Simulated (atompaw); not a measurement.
# Zn: generating and testing a PAW (atompaw) potential

Do these settings give a usable potential? It is generated, then checked for scattering, ghosts and hardness.

Method: atompaw 4.2.0.5, PBE, scalar-relativistic.

**1. Starting point**

Typed settings, in words:

| Quantity | Value |
| --- | --- |
| element | zinc (Zn, Z = 30) |
| type | PAW |
| frozen core | [Ne] |
| valence charge | 20 |
| reference configuration | 3s2 3p6 3d10 4s1.75 4p0 (charge +0.25) |
| partial waves | 3s (bound): rc 1.05 bohr; 4s (bound): rc 1.55 bohr; 3p (bound): rc 1.20 bohr; 4p (bound, empty): rc 1.55 bohr; 3d (bound): rc 1.30 bohr; 3d channel at 1.45 Ry: rc 1.30 bohr |
| local potential | troulliermartins scheme with l = 3 at 0 Ry, radius 1.45 bohr |
| core correction | smooth core density matched at 1.40 bohr |
| augmentation charge | sinc compensation charge, radius 1.35 bohr; PAW radius 1.55 bohr; waves and projectors: custom polynom gramschmidtortho |

An earlier all-electron run gives the scale for the radii.

All-electron outer shells of the reference configuration (PBE, scalar-relativistic, ld1.x):

```csv
shell,level (eV),outermost node (bohr),outermost maximum (bohr)
2s,-1160.55,0.07,0.19
2p,-1006.25,–,0.15
3s,-131.48,0.28,0.59
3p,-85.65,0.25,0.59
3d,-12.38,–,0.57
4s,-7.87,0.85,2.06
4p,-2.62,0.92,2.89
```

**2. The generation run**

Input file Zn.input:

```
Zn 30
GGA-PBE scalarrelativistic loggrid 1500 logderivrange -12 5 426
4 4 3 0 0 0
4 0 1.75
4 1 0
0 0 0
c
c
v
v
c
v
v
v
2
1.55 1.35 1.45 1.40
n
n
y
1.45
n
custom polynom gramschmidtortho sinc
3 0 troulliermartins
1.05
1.55
1.20
1.55
1.30
1.30
PWSCFOUT
UPFDX 0.0125d0 UPFXMIN -7.d0 UPFZMESH 30.d0
END
```

Command:

```
$ atompaw < Zn.input > Zn.log
```

What the program wrote to the file Zn (summary file):

```text
 Completed calculations for Zn (AE)

 Exchange-correlation type: GGA, Perdew-Burke-Ernzerhof

 Radial integration grid is logarithmic 
 r0 =   2.7940573E-04 h =   8.3821719E-03   n =      1500 rmax =   8.0000000E+01

 Scalar relativistic calculation

 AEatom converged in  33 iterations
   nz     =  30.00
   delta  =       1.287580113739E-17

 All Electron Orbital energies:         
  n  l      occupancy      energy
  1  0      2.0000000E+00 -7.0029464E+02
  2  0      2.0000000E+00 -8.5298591E+01
  3  0      2.0000000E+00 -9.6636927E+00
  4  0      1.7500000E+00 -5.7833709E-01
  2  1      6.0000000E+00 -7.3957718E+01
  3  1      6.0000000E+00 -6.2955192E+00
  4  1      0.0000000E+00 -1.9235028E-01
  3  2      1.0000000E+01 -9.1011185E-01

 Total energy
   Total                    :    -3591.91046993584769

 ---
 Completed calculations for Zn (SC)

 Exchange-correlation type: GGA, Perdew-Burke-Ernzerhof

 Radial integration grid is logarithmic 
 r0 =   2.7940573E-04 h =   8.3821719E-03   n =      1500 rmax =   8.0000000E+01

 Scalar relativistic calculation

 SCatom converged in   2 iterations
   nz     =  30.00
   delta  =       2.632668816930E-17

 Valence Electron Orbital energies:         
  n  l      occupancy      energy
   3  0      2.0000000E+00 -9.6636927E+00
   4  0      1.7500000E+00 -5.7833709E-01
   3  1      6.0000000E+00 -6.2955192E+00
   4  1      0.0000000E+00 -1.9235028E-01
   3  2      1.0000000E+01 -9.1011185E-01

 Total energy
   Total                    :    -3591.91046993411601
   Valence                  :     -549.73008879746988

 PAW parameters: 
       lmax =            2
         rc =    1.5561732900924636     
        irc =         1030
   rc_shape =    1.3608224614126316     
    rc_vloc =    1.4552241739300231     
    rc_core =    1.4072321004069988     
   Vloc: Norm-conserving Troullier-Martins with l= 3;e=   0.0000E+00
   Projector type: polynomial pseudization + Gram-Schmidt ortho.
   Sinc^2 compensation charge shape zeroed at   1.3608E+00

 Number of basis functions     6
 No.   n  nodes  l      Energy         Cp coeff         Occ
  1    3    2    0   -0.9663693E+01  0.1000000E+01  0.2000000E+01
  2    4    3    0   -0.5783371E+00  0.1227449E+01  0.1750000E+01
  3    3    1    1   -0.6295519E+01  0.1000000E+01  0.6000000E+01
  4    4    2    1   -0.1923503E+00  0.8922466E+00  0.0000000E+00
  5    3    0    2   -0.9101119E+00  0.1000000E+01  0.1000000E+02
  6  999    1    2    0.1450000E+01  0.4185235E-01  0.0000000E+00

 Eigenvalues of overlap operator (in the basis of projectors):
    1        4.76599354E-01
    2        1.24064566E+00
    3        1.73229973E+00
    4        1.45343380E+01
    5        1.15462096E+02
    6        6.96075515E+02

 Orbital leakage outside PAW augmentation regions
   orb  is_core?  %out_of_sphere
   1 0    T          -0.00
   2 0    T           0.00
   3 0    F           0.56
   4 0    F          86.70
   2 1    T           0.00
   3 1    F           1.32
   4 1    F          96.26
   3 2    F          10.99

 Summary of PAW energies
   Total valence energy     :   -549.73009615941078
   Smooth energy            :     70.92304092687567
   One center               :   -620.65313708628639
   Smooth kinetic           :     97.78118631373761
   Vloc energy              :    -26.96432320307555
   Smooth exch-corr         :    -21.60418540989230
   One-center xc            :   -121.31917133576897
```

Run time: 4.2 s. Hardware: 1 thread of Intel Xeon Platinum 8375C at 2.90GHz, shared host.

Partial waves on a coarse radial grid (AE all-electron, PS pseudo):

| r (bohr) | 3s AE | 3s PS |
| --- | --- | --- |
| 0.060 | 0.0749 | 0.2615 |
| 0.119 | -0.6100 | 0.5091 |
| 0.179 | -0.6821 | 0.7418 |
| 0.238 | -0.3235 | 0.9440 |
| 0.298 | 0.1805 | 1.1160 |
| 0.358 | 0.6450 | 1.2491 |
| 0.417 | 0.9908 | 1.3395 |
| 0.477 | 1.2159 | 1.3900 |
| 0.537 | 1.3283 | 1.4003 |
| 0.596 | 1.3538 | 1.3752 |
| 0.656 | 1.3186 | 1.3192 |
| 0.715 | 1.2450 | 1.2404 |
| 0.775 | 1.1473 | 1.1434 |
| 0.835 | 1.0387 | 1.0368 |
| 0.894 | 0.9294 | 0.9289 |
| 0.954 | 0.8213 | 0.8213 |
| 1.013 | 0.7213 | 0.7213 |
| 1.073 | 0.6277 | 0.6277 |
| 1.133 | 0.5431 | 0.5431 |
| 1.192 | 0.4690 | 0.4690 |
| 1.252 | 0.4024 | 0.4024 |
| 1.312 | 0.3441 | 0.3441 |
| 1.371 | 0.2942 | 0.2942 |
| 1.431 | 0.2502 | 0.2502 |
| 1.490 | 0.2130 | 0.2130 |
| 1.550 | 0.1805 | 0.1805 |

**3. Does it scatter like the atom?**

Taken from the files of the generation run. The phase is arctan(r·u′/u) with u = r·R, unwrapped, with energies in Ry. A pole is an energy at which the radial function vanishes at the test radius. The pseudo phase is shifted by a multiple of π to meet the all-electron one at the reference energy. Levels narrower than the energy grid can be missing from the poles. The last column is the largest difference on the grid between −1 and +1 Ry.

| channel | radius (bohr) | reference (Ry) | poles AE | poles PS | window around the reference with phases within 0.05 rad (Ry) | largest difference near zero (rad) |
| --- | --- | --- | --- | --- | --- | --- |
| s | 1.56 | -0.58 | -9.49 | -9.49 | the whole range | 0.001 |
| p | 1.56 | -0.19 | -6.01 | -6.00 | the whole range | 0.001 |
| d | 1.56 | -0.91 | -0.21 | -0.21 | the whole range | 0.000 |

Phases (rad) along the scan:

| E (Ry) | p AE | p PS | d AE | d PS |
| --- | --- | --- | --- | --- |
| -12.00 | 1.366 | 1.367 | 1.387 | 1.388 |
| -11.52 | 1.360 | 1.361 | 1.383 | 1.384 |
| -11.04 | 1.353 | 1.355 | 1.379 | 1.380 |
| -10.56 | 1.346 | 1.347 | 1.375 | 1.376 |
| -10.08 | 1.337 | 1.338 | 1.371 | 1.371 |
| -9.60 | 1.327 | 1.328 | 1.366 | 1.366 |
| -9.12 | 1.314 | 1.315 | 1.360 | 1.361 |
| -8.64 | 1.297 | 1.298 | 1.354 | 1.355 |
| -8.16 | 1.273 | 1.274 | 1.348 | 1.349 |
| -7.68 | 1.233 | 1.234 | 1.341 | 1.342 |
| -7.20 | 1.146 | 1.148 | 1.333 | 1.334 |
| -6.72 | 0.734 | 0.737 | 1.325 | 1.325 |
| -6.24 | -1.382 | -1.382 | 1.315 | 1.315 |
| -5.76 | -1.654 | -1.653 | 1.303 | 1.304 |
| -5.28 | -1.729 | -1.729 | 1.290 | 1.291 |
| -4.80 | -1.770 | -1.769 | 1.275 | 1.275 |
| -4.32 | -1.799 | -1.798 | 1.256 | 1.256 |
| -3.84 | -1.823 | -1.823 | 1.231 | 1.232 |
| -3.36 | -1.847 | -1.847 | 1.199 | 1.200 |
| -2.88 | -1.871 | -1.871 | 1.152 | 1.153 |
| -2.40 | -1.897 | -1.897 | 1.075 | 1.076 |
| -1.92 | -1.926 | -1.926 | 0.919 | 0.920 |
| -1.44 | -1.960 | -1.960 | 0.439 | 0.440 |
| -0.96 | -2.001 | -2.000 | -0.895 | -0.895 |
| -0.48 | -2.050 | -2.050 | -1.454 | -1.454 |
| 0.00 | -2.114 | -2.114 | -1.632 | -1.632 |
| 0.48 | -2.197 | -2.197 | -1.724 | -1.724 |
| 0.96 | -2.311 | -2.310 | -1.789 | -1.789 |
| 1.44 | -2.472 | -2.468 | -1.845 | -1.845 |
| 1.92 | -2.702 | -2.693 | -1.899 | -1.899 |
| 2.40 | -3.016 | -2.998 | -1.958 | -1.958 |
| 2.88 | -3.382 | -3.354 | -2.029 | -2.028 |
| 3.36 | -3.717 | -3.684 | -2.118 | -2.116 |
| 3.84 | -3.971 | -3.939 | -2.239 | -2.234 |
| 4.32 | -4.149 | -4.120 | -2.414 | -2.401 |
| 4.80 | -4.275 | -4.247 | -2.672 | -2.644 |

**4. Cutoff and ghost test in a Bessel basis**

This step uses the generator's waves and projectors in a separate script. Basis: spherical Bessel functions vanishing at 20 bohr, q² up to the cutoff; potential fixed at the reference.

All-electron valence levels (Ry): 3s -9.6637, 4s -0.5783, 3p -6.2955, 4p -0.1924, 3d -0.9101. The lowest levels of each channel (Ry) by cutoff; the last column sums, over occupied levels, occupation times the distance from the level at 400 Ry. A positive value at high cutoff is not a bound level.

| cutoff (Ry) | s #1 | s #2 | p #1 | p #2 | d #1 | f #1 | Σ f·Δε (mRy) |
| --- | --- | --- | --- | --- | --- | --- | --- |
| 8 | -3.5934 | -0.3963 | -0.2609 | -0.0059 | 0.0177 | 0.0764 | 57945.4 |
| 15 | -7.6646 | -0.5625 | -1.3586 | -0.1349 | 0.0169 | 0.0764 | 42916.9 |
| 21 | -9.1870 | -0.5776 | -4.3863 | -0.1875 | 0.0095 | 0.0764 | 21605.9 |
| 35 | -9.6380 | -0.5782 | -6.1951 | -0.1923 | -0.7298 | 0.0764 | 2457.4 |
| 45 | -9.6611 | -0.5783 | -6.2831 | -0.1923 | -0.8831 | 0.0764 | 350.1 |
| 60 | -9.6626 | -0.5783 | -6.2922 | -0.1923 | -0.9072 | 0.0764 | 51.8 |
| 80 | -9.6633 | -0.5783 | -6.2939 | -0.1923 | -0.9081 | 0.0764 | 31.0 |
| 100 | -9.6636 | -0.5783 | -6.2953 | -0.1923 | -0.9097 | 0.0764 | 5.2 |
| 110 | -9.6637 | -0.5783 | -6.2953 | -0.1923 | -0.9099 | 0.0764 | 3.3 |
| 140 | -9.6637 | -0.5783 | -6.2954 | -0.1923 | -0.9100 | 0.0764 | 2.0 |
| 160 | -9.6637 | -0.5783 | -6.2955 | -0.1923 | -0.9101 | 0.0764 | 0.7 |
| 200 | -9.6637 | -0.5783 | -6.2955 | -0.1923 | -0.9101 | 0.0764 | 0.3 |
| 400 | -9.6637 | -0.5783 | -6.2955 | -0.1923 | -0.9101 | 0.0764 | 0.0 |

The sum stays within 10 mRy from 100 Ry and within 1 mRy from 160 Ry. The sum leaves out empty levels, which can need more. Ghost test: no level below the all-electron spectrum of its channel (s, p, d, f tested).

**5. Results**

```
                                                quantity                                      value
               cutoffs for 10 and 1 mRy, occupied levels                          100 Ry and 160 Ry
                                            bound ghosts                                 none found
largest phase difference near zero energy, channels read                                  0.001 rad
         lowest eigenvalue of the overlap (Bessel basis)                                  0.518 (s)
        share of valence orbitals outside the PAW sphere  3s 1 %, 4s 87 %, 3p 1 %, 4p 96 %, 3d 11 %
                                                UPF file                                    written
```

**Reading.** It counts as hard, with 100 Ry needed at the looser tolerance. The Bessel-basis test finds no level below the valence levels. Near zero energy the phases of the channels with partial waves agree within 0.001 rad. These are tests on the free atom; a crystal test is still owed.
